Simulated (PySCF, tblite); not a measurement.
# C₅H₁₃NSeSi: geometry, infrared bands and NMR shifts

Wanted: the infrared bands and NMR shifts of C₅H₁₃NSeSi (`C[Se][SiH2]/C=C/N(C)C`), by calculation.

Programs: tblite 0.8.0 and PySCF 2.14.0, with density-fitted response routines of our own. Each step states its level of theory. These are calculated values for one molecule in the gas phase, unless marked as measured. Atoms are numbered from 0 throughout.

## Step 1: The starting structure

21 atoms, charge 0, multiplicity 1; geometry from: force field or distance geometry start.

Bonds of the start (Å): C0–Se1 1.94, Se1–Si2 2.29, Si2–C3 1.86, C3–C4 1.33, C4–N5 1.45, N5–C6 1.47, N5–C7 1.45, C0–H8 1.11, C0–H9 1.10, C0–H10 1.12, Si2–H11 1.46, Si2–H12 1.47, C3–H13 1.07, C4–H14 1.08, C6–H15 1.13, C6–H16 1.11, C6–H17 1.10, C7–H18 1.11, C7–H19 1.11, C7–H20 1.11.

## Step 2: Geometry optimisation with GFN2-xTB

What the job is given:

```
{"job": {"kind": "relax", "xc": "GFN2-xTB", "basis": "xTB"}, "charge": 0, "multiplicity": 1}
C      3.257400    -0.100400    -1.110200
Se     2.800500    -1.902800    -0.554800
Si     1.806400    -1.162100     1.367400
C      0.374500    -0.059100     0.920900
C     -0.642400    -0.528700     0.200700
N     -1.775200     0.286700    -0.187500
C     -1.879500     1.699700     0.207100
C     -2.813300    -0.333500    -0.987900
H      3.880400     0.394200    -0.337500
H      3.811200    -0.144100    -2.057400
H      2.316900     0.486100    -1.271200
H      2.764800    -0.403300     2.167700
H      1.304600    -2.305700     2.151900
H      0.409600     0.952200     1.283600
H     -0.618900    -1.550800    -0.136200
H     -1.893800     1.777300     1.330500
H     -2.811400     2.163300    -0.171100
H     -1.021600     2.263700    -0.196300
H     -3.639400     0.375900    -1.222200
H     -2.382900    -0.700200    -1.942600
H     -3.256900    -1.191500    -0.434900
```

The run is started by

```bash
$ OMP_NUM_THREADS=1 python probes_run.py task.json out
```

The driver reads the jobs from task.json and runs them one after another.

The program printed:

```text
step      E/eV     max force
  0    -684.13913    3.317
  1    -684.31885    0.962
  2    -684.38200    0.971
  3    -684.43015    0.530
  4    -684.44998    0.339
  5    -684.46867    0.298
  6    -684.47948    0.218
  7    -684.48552    0.142
  8    -684.48762    0.113
  9    -684.48869    0.102
 10    -684.48995    0.101
 11    -684.49158    0.111
 12    -684.49302    0.081
 13    -684.49396    0.061
 14    -684.49464    0.056
 15    -684.49525    0.067
 16    -684.49578    0.068
 17    -684.49621    0.062
 18    -684.49663    0.055
 19    -684.49714    0.058
 20    -684.49766    0.060
 21    -684.49811    0.050
 22    -684.49848    0.051
 23    -684.49888    0.046
 24    -684.49935    0.060
 25    -684.49979    0.047
 26    -684.50011    0.041
 27    -684.50035    0.043
 28    -684.50061    0.037
 29    -684.50089    0.041
 30    -684.50117    0.036
 31    -684.50141    0.030
 32    -684.50163    0.031
 33    -684.50187    0.034
 34    -684.50214    0.035
 35    -684.50240    0.036
 36    -684.50265    0.048
 37    -684.50287    0.052
 38    -684.50307    0.041
 39    -684.50327    0.039
 40    -684.50350    0.038
 41    -684.50378    0.057
 42    -684.50414    0.072
 43    -684.50456    0.073
 44    -684.50500    0.060
 45    -684.50545    0.055
 46    -684.50589    0.056
 47    -684.50638    0.073
 48    -684.50704    0.088
 49    -684.50799    0.108
 50    -684.50931    0.120
 51    -684.51105    0.124
 52    -684.51322    0.163
 53    -684.51590    0.176
 54    -684.51911    0.172
 55    -684.51718    0.256
 56    -684.52380    0.231
 57    -684.52681    0.185
 58    -684.53021    0.113
 59    -684.53387    0.424
 60    -684.54423    0.224
 61    -684.55120    0.220
 62    -684.55792    0.477
 63    -684.56845    0.084
 64    -684.57131    0.086
 65    -684.57378    0.205
 66    -684.57561    0.129
 67    -684.57973    0.079
 68    -684.58193    0.078
 69    -684.58398    0.079
 70    -684.58550    0.080
 71    -684.58766    0.078
 72    -684.58882    0.067
 73    -684.58964    0.071
 74    -684.59022    0.079
 75    -684.59083    0.072
 76    -684.59153    0.062
 77    -684.59225    0.071
 78    -684.59297    0.058
 79    -684.59367    0.086
 80    -684.59445    0.096
 81    -684.59534    0.084
 82    -684.59627    0.087
 83    -684.59701    0.065
 84    -684.59751    0.038
 85    -684.59788    0.044
 86    -684.59824    0.051
 87    -684.59862    0.049
 88    -684.59901    0.042
 89    -684.59940    0.051
 90    -684.59990    0.061
 91    -684.60062    0.074
 92    -684.60174    0.085
 93    -684.60315    0.078
 94    -684.60451    0.071
 95    -684.60545    0.083
 96    -684.60651    0.060
 97    -684.60735    0.062
 98    -684.60821    0.048
 99    -684.60873    0.037
100    -684.60899    0.039
101    -684.60913    0.033
102    -684.60927    0.033
103    -684.60949    0.032
104    -684.60969    0.030
105    -684.60982    0.028
106    -684.60991    0.032
107    -684.61003    0.030
108    -684.61018    0.026
109    -684.61030    0.016
110    -684.61035    0.012
111    -684.61037    0.012
112    -684.61040    0.012
113    -684.61044    0.014
114    -684.61049    0.014
115    -684.61054    0.015
116    -684.61059    0.015
117    -684.61064    0.019
118    -684.61073    0.022
119    -684.61084    0.027
120    -684.61097    0.027
121    -684.61108    0.024
122    -684.61119    0.025
123    -684.61133    0.033
124    -684.61151    0.044
125    -684.61175    0.045
126    -684.61202    0.042
127    -684.61231    0.039
128    -684.61263    0.041
129    -684.61291    0.036
130    -684.61311    0.031
131    -684.61322    0.024
132    -684.61329    0.017
133    -684.61335    0.016
134    -684.61338    0.013
135    -684.61341    0.011
136    -684.61343    0.011
137    -684.61346    0.013
138    -684.61350    0.014
139    -684.61354    0.017
140    -684.61358    0.016
141    -684.61361    0.014
142    -684.61365    0.013
143    -684.61368    0.016
144    -684.61372    0.013
145    -684.61375    0.012
146    -684.61378    0.011
147    -684.61380    0.010
148    -684.61381    0.010
```

Hardware: 1 thread of Arm Neoverse N1, shared host.

The steps of the relaxation: (not every step is listed)

| step | energy from step 0 (eV) | largest force (eV/Å) |
| --- | --- | --- |
| 0 | 0.0000 | 3.3173 |
| 1 | -0.1797 | 0.9624 |
| 2 | -0.2429 | 0.9707 |
| 3 | -0.2910 | 0.5300 |
| 4 | -0.3108 | 0.3395 |
| 5 | -0.3295 | 0.2978 |
| 6 | -0.3403 | 0.2183 |
| 7 | -0.3464 | 0.1417 |
| 8 | -0.3485 | 0.1130 |
| 21 | -0.3590 | 0.0495 |
| 34 | -0.3630 | 0.0351 |
| 47 | -0.3673 | 0.0729 |
| 60 | -0.4051 | 0.2237 |
| 73 | -0.4505 | 0.0714 |
| 86 | -0.4591 | 0.0514 |
| 99 | -0.4696 | 0.0371 |
| 112 | -0.4713 | 0.0120 |
| 125 | -0.4726 | 0.0452 |
| 138 | -0.4744 | 0.0139 |
| 143 | -0.4746 | 0.0160 |
| 144 | -0.4746 | 0.0133 |
| 145 | -0.4746 | 0.0122 |
| 146 | -0.4746 | 0.0110 |
| 147 | -0.4747 | 0.0102 |
| 148 | -0.4747 | 0.0103 |

Close pairs (by a distance rule), those that changed most:

| bond | before (Å) | after (Å) | change (Å) |
| --- | --- | --- | --- |
| C4–N5 | 1.449 | 1.356 | -0.093 |
| C0–H10 | 1.120 | 1.087 | -0.033 |
| N5–C6 | 1.471 | 1.441 | -0.030 |
| C6–H15 | 1.126 | 1.097 | -0.029 |
| C0–H8 | 1.109 | 1.087 | -0.022 |
| C7–H19 | 1.110 | 1.088 | -0.022 |
| C7–H18 | 1.114 | 1.093 | -0.021 |
| Se1–Si2 | 2.287 | 2.306 | +0.019 |

The next job starts from the end point, and lists it.

## Step 3: Vibrational analysis with GFN2-xTB

What the job is given:

```
{"job": {"kind": "ir", "xc": "GFN2-xTB", "basis": "xTB"}, "charge": 0, "multiplicity": 1}
C      3.002866    -0.471164    -1.383824
Se     2.531743    -2.028913    -0.297132
Si     1.876100    -0.863619     1.582203
C      0.304977     0.059475     1.214110
C     -0.454290    -0.194091     0.131693
N     -1.576167     0.450660    -0.272160
C     -2.182053     1.464419     0.553492
C     -2.426971    -0.132939    -1.276727
H      3.823531     0.058363    -0.906622
H      3.310645    -0.829585    -2.362379
H      2.134307     0.176543    -1.473667
H      2.992789     0.037477     1.891396
H      1.769682    -1.908920     2.600315
H      0.000687     0.818611     1.919376
H     -0.143438    -0.980128    -0.548151
H     -2.704294     1.033612     1.416254
H     -2.898543     2.027683    -0.042978
H     -1.417518     2.151444     0.914731
H     -2.805491     0.648240    -1.940412
H     -1.863572    -0.849715    -1.870392
H     -3.283910    -0.650511    -0.828869
```

The program printed:

```text
mode    cm-1     km/mol
  1      34.9      0.96
  2      51.0      1.15
  3      66.5      2.68
  4      98.8      5.03
  5     109.0      1.91
  6     121.9      0.04
  7     135.3      2.31
  8     151.6      1.01
  9     182.8      3.73
 10     208.0      0.12
 11     280.8      9.92
 12     322.6      4.98
 13     349.1     34.40
 14     436.7     10.56
 15     472.5     58.36
 16     498.4     11.23
 17     565.7     11.10
 18     575.0     20.12
 19     674.2    412.36
 20     680.6     76.27
 21     770.7    277.97
 22     860.1    240.67
 23     882.2      1.50
 24     891.9      8.89
 25     893.0     11.61
 26     970.5      7.47
 27    1054.5      2.05
 28    1090.0      3.77
 29    1102.0     74.54
 30    1115.6      5.48
 31    1190.8     19.59
 32    1268.9      1.04
 33    1287.3     17.72
 34    1346.5     11.18
 35    1381.0     56.32
 36    1413.6      2.37
 37    1426.6      3.05
 38    1441.2      2.10
 39    1443.0      5.89
 40    1471.6      7.48
 41    1476.9      5.90
 42    1489.4      5.29
 43    1496.2      4.80
 44    1639.1    743.47
 45    2202.3    307.49
 46    2247.7    255.72
 47    2911.4     14.84
 48    2914.6     93.48
 49    2973.3     52.43
 50    3002.6      7.91
 51    3010.8     16.42
 52    3011.7     11.85
 53    3017.9     29.76
 54    3020.7     27.02
 55    3026.6      6.63
 56    3037.2     24.30
 57    3065.9     55.28
```

Hardware: 1 thread of Arm Neoverse N1, shared host.

Which atoms move in the most intense modes:

| cm⁻¹ | km/mol | atoms |
| --- | --- | --- |
| 674 | 412.4 | H12 43 %, H11 39 % |
| 681 | 76.3 | H13 40 %, C4 22 %, C3 20 % |
| 771 | 278.0 | H11 50 %, H12 46 % |
| 860 | 240.7 | C3 44 %, H13 21 %, Si2 20 % |
| 1639 | 743.5 | C4 57 %, C3 30 % |
| 2202 | 307.5 | H11 95 % |
| 2248 | 255.7 | H12 95 % |
| 2915 | 93.5 | H15 58 %, H20 32 % |

## Step 4: Shielding tensors: PBE0/pcSseg-1

The job, as its differences from that of step 3:

```diff
@@ -1,2 +1,2 @@
-{"job": {"kind": "ir", "xc": "GFN2-xTB", "basis": "xTB"}, "charge": 0, "multiplicity": 1}
+{"job": {"kind": "nmr", "xc": "PBE0", "basis": "pcSseg-1"}, "charge": 0, "multiplicity": 1}
 C      3.002866    -0.471164    -1.383824
```

With the program's defaults for keys left out, this is: GIAO PBE0/pcSseg-1 NMR shielding, non-relativistic, gas phase.

The program printed:

```text
coarse grid: 76904 points
cycle   1  E = -2943.0869248991  dE = -2.755e-01  |g| = 7.699e-01  |ddm| = 4.145e+00
cycle   2  E = -2943.0651137327  dE =  2.181e-02  |g| = 6.312e-01  |ddm| = 9.825e-01
cycle   3  E = -2943.1292794740  dE = -6.417e-02  |g| = 2.582e-01  |ddm| = 7.380e-01
cycle   4  E = -2943.1452620812  dE = -1.598e-02  |g| = 6.795e-02  |ddm| = 2.800e-01
cycle   5  E = -2943.1463028275  dE = -1.041e-03  |g| = 1.744e-02  |ddm| = 7.962e-02
cycle   6  E = -2943.1463798917  dE = -7.706e-05  |g| = 3.721e-03  |ddm| = 2.221e-02
cycle   7  E = -2943.1463831851  dE = -3.293e-06  |g| = 1.334e-03  |ddm| = 4.352e-03
final grid: 161872 points
cycle   8  E = -2943.1464440110  dE =  2.479e-08  |g| = 1.604e-03  |ddm| = 3.688e-03
cycle   9  E = -2943.1464435695  dE =  4.415e-07  |g| = 2.064e-03  |ddm| = 3.369e-03
cycle  10  E = -2943.1464446044  dE = -1.035e-06  |g| = 2.755e-04  |ddm| = 2.027e-03
cycle  11  E = -2943.1464446225  dE = -1.809e-08  |g| = 3.551e-05  |ddm| = 2.391e-04
cycle  12  E = -2943.1464446228  dE = -3.101e-10  |g| = 9.537e-06  |ddm| = 4.295e-05
converged SCF energy = -2943.1464446228

GIAO shielding tensors (ppm)
atom      isotropic    diamagn.    paramagn.     s11        s22        s33       span
  0 C      177.223     248.979     -71.755    164.791    173.263    193.616     28.824
  1 Se    2108.764    3002.707    -893.943   1859.097   1893.720   2573.474    714.377
  2 Si     380.035     879.648    -499.613    317.846    396.029    426.230    108.384
  3 C      114.201     261.603    -147.402     44.202    117.663    180.739    136.537
  4 C       28.135     257.637    -229.502    -76.986     41.485    119.904    196.891
  5 N      174.297     331.613    -157.316     96.533    192.444    233.915    137.382
  6 C      150.341     245.560     -95.220    127.777    138.914    184.331     56.553
  7 C      141.304     244.811    -103.507    110.138    127.855    185.918     75.780
  8 H       29.804      29.324       0.480     23.483     26.764     39.164     15.681
  9 H       30.088      29.142       0.946     23.830     26.699     39.735     15.905
 10 H       29.755      33.169      -3.414     22.113     29.806     37.345     15.232
 11 H       26.519      28.863      -2.344     21.807     25.113     32.638     10.831
 12 H       26.460      28.103      -1.643     21.830     24.670     32.882     11.052
 13 H       28.337      34.580      -6.244     24.127     29.525     31.358      7.231
 14 H       24.789      35.637     -10.848     19.162     22.521     32.683     13.522
 15 H       29.185      29.137       0.048     25.414     26.318     35.822     10.409
 16 H       29.207      29.252      -0.045     24.598     27.721     35.301     10.703
 17 H       28.622      31.020      -2.398     24.019     27.798     34.048     10.029
 18 H       28.792      29.415      -0.623     24.711     26.312     35.354     10.643
 19 H       28.660      30.564      -1.904     24.116     28.495     33.369      9.253
 20 H       28.719      28.593       0.126     24.882     25.830     35.445     10.563
```

Wall time 2.1 min (1 thread of Arm Neoverse N1, shared host); peak memory 1.1 GiB.

Shifts follow as δ = σ(reference) − σ, with reference shieldings (ppm) from runs at the same level and on the same kind of geometry: 1H TMS 31.72, 13C TMS 186.9, 29Si TMS 349.2, 15N NH3 267.7, 77Se Me2Se 1758. The references are single molecules in the gas phase, so shifts against H2O, NH3, PH3, H3PO4 or CFCl3 are not on the usual liquid scales and can be off by tens of ppm. Atoms listed in one row are averaged.

| atoms | environment | σ (ppm) | δ (ppm) |
| --- | --- | --- | --- |
| C4 | alkene carbon bearing nitrogen | 28.1 | 158.8 |
| C3 | β carbon of an enol-ether or enamine type C=C | 114.2 | 72.7 |
| C6, C7 | methyl carbon bonded to N | 145.8 | 41.1 |
| C0 | methyl carbon bonded to Se | 177.2 | 9.7 |
| H14 | hydrogen on an alkene carbon bearing nitrogen | 24.79 | 6.93 |
| H11, H12 | hydrogen on a silicon bonded to C, Se | 26.49 | 5.23 |
| H13 | hydrogen on a β carbon of an enol-ether or enamine type C=C | 28.34 | 3.38 |
| H15, H16, H17, H18, H19, H20 | hydrogen on a methyl carbon bonded to N | 28.86 | 2.85 |
| H8, H9, H10 | hydrogen on a methyl carbon bonded to Se | 29.88 | 1.83 |
| Se1 | selenium bonded to C, Si | 2109 | -350 |
| Si2 | silicon bonded to C, Se, 2 H | 380.0 | -30.9 |
| N5 | enamine nitrogen | 174.3 | 93.4 |

The run also stored atomic charges by several schemes (e):

| atoms | Mulliken | IAO | Hirshfeld | ESP fit |
| --- | --- | --- | --- | --- |
| C0 | -0.34 | -0.53 | -0.13 | -0.42 |
| Se1 | -0.43 | -0.13 | -0.07 | -0.23 |
| Si2 | 0.70 | 0.65 | 0.28 | 0.30 |
| C3 | -0.56 | -0.59 | -0.22 | -0.44 |
| C4 | 0.19 | -0.01 | 0.01 | -0.04 |
| N5 | -0.65 | -0.15 | -0.04 | 0.07 |
| C6, C7 | -0.07 | -0.31 | -0.06 | -0.37 |

Mayer bond orders: C0–Se1 1.02, Se1–Si2 0.92, Si2–C3 0.95, C3–C4 1.75, C4–N5 1.12, N5–C6 0.96, N5–C7 0.96.

The fields below are evaluated on a grid from the run's orbitals.

Frontier orbitals at PBE0/pcSseg-1, with the share of their density that lies nearest to each atom:

| orbital | energy (eV) | lies on |
| --- | --- | --- |
| HOMO | -5.82 | C3 34 %; N5 31 %; C4 7 % |
| LUMO | 0.38 | C4 22 %; C3 13 %; Si2 13 % |

ELF in a plane through or near 6 of the atoms.

Ten even steps from '0' (0.00) to '9' (1.00):
```
0000000000000000000000000000
0000000000000000000000000000
0000000000000000000000000000
0000014651000131000000000000
0000179994001797000000000000
0000499997104999000353000000
0000499997225998024674100000
0000038994356661057563100000
0000000011257740043678730000
0000000000026752367599960000
0000377521001434886247620000
0001689658600114885000000000
0000366739960001321687100000
0000279868960000003999800000
0000699973410000003999600000
0000799970000000000464000000
0000179830000000000000000000
0000000000000000000000000000
0000000000000000000000000000
0000000000000000000000000000
```
The map spans 12.5 Å across and 9.9 Å up, centred on the molecule. Atoms in the plane (x, y in Å): C0 (-3.0, -1.3), C6 (2.5, 0.8), H9 (-3.4, -2.4), H10 (-2.0, -1.3), H11 (-2.9, 2.0), H13 (0.2, 2.1).

On the surface of density 0.002 e/bohr³ the electrostatic potential runs from -1.14 V near Se1 to 1.02 V near H16.

## Step 5: Outcome

| quantity | value |
| --- | --- |
| strongest single infrared mode (GFN2-xTB) | 1639 cm⁻¹, 743 km/mol |
| zero-point energy (GFN2-xTB) | 104.2 kcal/mol |
| 13C shifts against TMS (PBE0/pcSseg-1, means over atoms taken as alike) | 158.8, 72.7, 41.1, 9.7 ppm |
| 1H shifts against TMS (PBE0/pcSseg-1, means over atoms taken as alike) | 6.93, 5.23, 3.38, 2.85, 1.83 ppm |
| 77Se shifts against Me2Se (PBE0/pcSseg-1) | -350 ppm |
| 29Si shifts against TMS (PBE0/pcSseg-1) | -30.9 ppm |
| 15N shifts against NH3 (PBE0/pcSseg-1) | 93.4 ppm |
| surface potential, least and greatest | -1.14 V and 1.02 V |

**Reading.** Relaxing lowered the energy by 0.475 eV in 148 steps; the close pair that moved most is C4–N5, from 1.449 to 1.356 Å. No mode is imaginary among the 57: a minimum at this level. The strongest single mode, at 1639 cm⁻¹, moves mainly C4 and C3. Unscaled tight-binding wavenumbers are off by several per cent, some by more. Its intensities can rank the bands wrongly. C4 (alkene carbon bearing nitrogen) lies farthest downfield among carbon, at 158.8 ppm; an sp2 carbon further deshielded by the attached heteroatom. H14 (hydrogen on an alkene carbon bearing nitrogen) lies farthest downfield among hydrogen, at 6.93 ppm; attached to an sp2 carbon and in the plane of the double bond. At PBE0/pcSseg-1: The widest tensor belongs to Se1: span 714 ppm, with a paramagnetic part of -894 ppm. Spin-orbit coupling is left out, which matters for shieldings and couplings at and beside the heavy atoms.
